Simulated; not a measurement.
**Be (diamond type): how the settings move a single-point run**

Aim: see which settings change the result for Be (diamond type), by how much, and at what cost.

Method: reference: DFT, PBEsol, all-electron PAW with datasets made for the crystal, scalar-relativistic.

## Step 1: Starting point

Symmetry: Fd-3m, No. 227, cubic system. Conventional cell: a = 4.874 Å, b = 4.874 Å, c = 4.874 Å, α = 90.00°, β = 90.00°, γ = 90.00°. Be (site symmetry -43m) has 4 Be at 2.11 Å as nearest neighbours.

Structure file:

```
CELL_PARAMETERS angstrom
0.00000 2.43681 2.43681
2.43681 0.00000 2.43681
2.43681 2.43681 0.00000
ATOMIC_POSITIONS crystal
Be 0.87500 0.87500 0.87500
Be 0.12500 0.12500 0.12500
```

## Step 2: Baseline

input.yaml

```yaml
crystal:
  lattice:
    - [0.0, 2.436812061, 2.436812061]
    - [2.436812061, 0.0, 2.436812061]
    - [2.436812061, 2.436812061, 0.0]
  atoms:
    - { symbol: Be, position: [-0.125, -0.125, -0.125] }
    - { symbol: Be, position: [0.125, 0.125, 0.125] }
kpoints:
  mp_grid: { grid: [15, 15, 15] }
scf:
  occupations: { method: fermi_dirac, width: 0.05 }
hamiltonian:
  xc: pbesol
  pseudopotentials: { kind: all_electron, datasets: crystal }
output:
  forces: true
  stress: true
  eigenvalues: true
```

The run is started by

```sh
dft run input.yaml --threads 1 --pin off --max-ram 2048MiB --backend cpu --events-out ev --progress --plain --runs-dir out
```

From the output:

```text
[...]
Basis set: ecut = 200 eV, 169 PW (Γ), exchange–correlation on 32×32×32 points (8 copies of the dense FFT grid, shifted against one another)
[...]
k-points: 120 of 3375
[...]
SCF iter   1: F=—  HF=-795.526177 eV  |F-HF|=—  |Δ(HF+E_count)|=         —  Δρ=1.48e-2  dr2=5.17e-2  ethr=1.30e-3  ⟨swp⟩=3.1  Hψ=5176  notcnv=1
preconditioner: auto → none  [metal: Δε(μ)=0.035 eV  Ē_g=8.066 eV  σ=0.050 eV  W_gap=0.17  n_scr=0 (ndim 8)  ℏωp=13.8 eV  f_vac=0.006  D(μ)=0.86/eV (n_scr^D=8)]
SCF iter   2: F=—  HF=-795.597249 eV  |F-HF|=—  |Δ(HF+E_count)|=   7.11e-2  Δρ=7.27e-3  dr2=1.01e-2  ethr=1.29e-3  ⟨swp⟩=2.0  Hψ=1442  notcnv=0  defer=1
[...]
SCF iter   4: F=—  HF=-795.628298 eV  |F-HF|=—  |Δ(HF+E_count)|=   1.23e-4  Δρ=1.20e-4  dr2=1.31e-6  ethr=7.48e-7  ⟨swp⟩=2.0  Hψ=982  notcnv=0  defer=2
SCF iter   5: F=-795.628313 eV  HF=-795.628313 eV  |F-HF|=4.02e-9  |Δ(HF+E_count)|=   1.53e-5  Δρ=4.26e-6  dr2=1.76e-9  ethr=3.28e-8  ⟨swp⟩=3.0  Hψ=1224  notcnv=0  defer=2
[...]
SCF converged after 5 iterations
Free energy (F): -795.628309 eV
[...]
E sigma→0 (E₀):  -795.624614 eV
[...]
Fermi energy:    2.739930 eV
[...]
  P = ⅓ Tr σ = -0.0008 GPa (-0.008 kbar)
[...]
```

Wall time 3.1 s (1 thread of Arm Neoverse V1, shared host); peak memory 0.27 GiB.

## Step 3: A run with other settings

input.yaml: that of step 2 with these lines changed.

```diff
@@ -12,2 +12,3 @@
   occupations: { method: fermi_dirac, width: 0.05 }
+  mixing: { algorithm: msr1, beta: 0.1, ndim: 2 }
 hamiltonian:
@@ -19 +20,2 @@
   eigenvalues: true
+accuracy: high
```

The run is started by

```sh
dft run input.yaml --threads 1 --pin off --max-ram 2048MiB --backend cpu --events-out ev --progress --plain --runs-dir out
```

What it wrote:

```text
Error: hamiltonian.pseudopotentials.datasets: crystal, beside a feature not held to (accuracy, as the run sets its own cutoffs) — the datasets of this kind: all_electron run are made for its crystal, and no such run has been held to what stands beside, or a reason given rules it out; change each as told or leave it out, or set another kind (and leave the keys of all_electron out)
```

Run time: 0.04 s. Hardware: 1 thread of Arm Neoverse V1, shared host; peak memory 0.04 GiB.

## Step 4: Diagnosis

The run ended at the input check. The line that matters: «hamiltonian.pseudopotentials.datasets: crystal, beside a feature not held to (accuracy, as the run sets its own cutoffs) — the datasets of this kind: all_electron run are made for its crystal ...»

## Step 5: Changing settings: xc revpbe, accuracy medium

input.yaml: that of step 2 with these lines changed.

```diff
@@ -13,3 +13,3 @@
 hamiltonian:
-  xc: pbesol
+  xc: revpbe
   pseudopotentials: { kind: all_electron, datasets: crystal }
@@ -19 +19,2 @@
   eigenvalues: true
+accuracy: medium
```

The run is started by

```sh
dft run input.yaml --threads 1 --pin off --max-ram 2048MiB --backend cpu --events-out ev --progress --plain --runs-dir out
```

What it wrote, cut to the lines that bear on the results:

```text
[...]
Pseudopotentials: kind: all_electron
Pseudopotential: Be, paw, valence charge 2, recommended cutoff 200 eV (normal), Koelling and Harmon's equation, gaussian nucleus
Functional definition: revPBE
[...]
Crystal: 2 atoms, lattice volume = 28.940 Å³
Basis set: ecut = 200 eV, 169 PW (Γ), exchange–correlation on 32×32×32 points (8 copies of the dense FFT grid, shifted against one another)
Bands: 6, of which v1, the nominal top of the filled ones, is band 2 counted from 1 (1 counted from 0)
Symmetry: 48 space group operations
Space group: Fd-3m (ITA 227), of the structure as read, at distance tolerance 3.1e-5 Å
k-points: 120 of 3375
[...]
SCF iter   1: F=—  HF=-801.907738 eV  |F-HF|=—  |Δ(HF+E_count)|=         —  Δρ=1.44e-2  dr2=5.15e-2  ethr=1.28e-3  ⟨swp⟩=3.1  Hψ=5185  notcnv=1
[...]
Past the cutoffs: a stress includes 0.0001 GPa for waves and charges beyond them, in addition to the slope of what the spheres take
In the spheres:  the bands' charges fall short by 3.0e-6 e at most (sound up to 1e-3)
Fermi energy:    2.822992 eV
[...]
  The terms above E_closure are by the made datasets' own strengths, without shells solved beside the bands.
--- Forces (eV/Å), atoms counted from 1 ---
  atom   1  Be    -0.00000000     0.00000000     0.00000000
  atom   2  Be     0.00000000    -0.00000000     0.00000000
[...]
--- Stress (GPa, compression-positive) ---
        1.682232      -0.000000      -0.000000
       -0.000000       1.682232       0.000000
       -0.000000       0.000000       1.682232
  P = ⅓ Tr σ = 1.6822 GPa (16.822 kbar)
--- Band table (eV; the first three rows and the last of 120) ---
  k-point 0: bands = ["-4.5847", "7.6603", "7.6603", "7.6603", "10.1919"]
[...]
```

Run time: 3.1 s. Hardware: 1 thread of Arm Neoverse V1, shared host; peak memory 0.27 GiB.

After a change of functional the difference of the totals has no physical meaning; the pressure goes from 0.0 to 1.7 GPa. At this fixed cell a higher pressure means that this functional prefers a larger volume than the reference.

## Step 6: All runs together

| run | ending | energy change | pressure (GPa) | gap (eV) | force (eV/Å) | cycles | time |
| --- | --- | --- | --- | --- | --- | --- | --- |
| reference | converged | - | 0.0 | 0.00 | 0.00 | 5 | 3.1 s |
| 1: mixing.algorithm msr1, mixing.beta 0.1, mixing.ndim 2, accuracy high | refused | - | - | - | - | - | 0.04 s |
| 2: xc revpbe, accuracy medium | converged | not comparable | 1.7 | 0.00 | 0.00 | 5 | 3.1 s |

Residual by cycle in the longest SCF loop of each run; runs are numbered as in the table. The quantity is the density residual dr2, in eV.

| cycle | reference | run 2 |
| --- | --- | --- |
| 1 | 0.0517 | 0.0515 |
| 2 | 0.0101 | 0.0107 |
| 3 | 3.0e-5 | 2.3e-5 |
| 4 | 1.3e-6 | 1.2e-6 |
| 5 | 1.8e-9 | 2.9e-9 |

What this shows: 1 of the 2 altered inputs did not end normally.
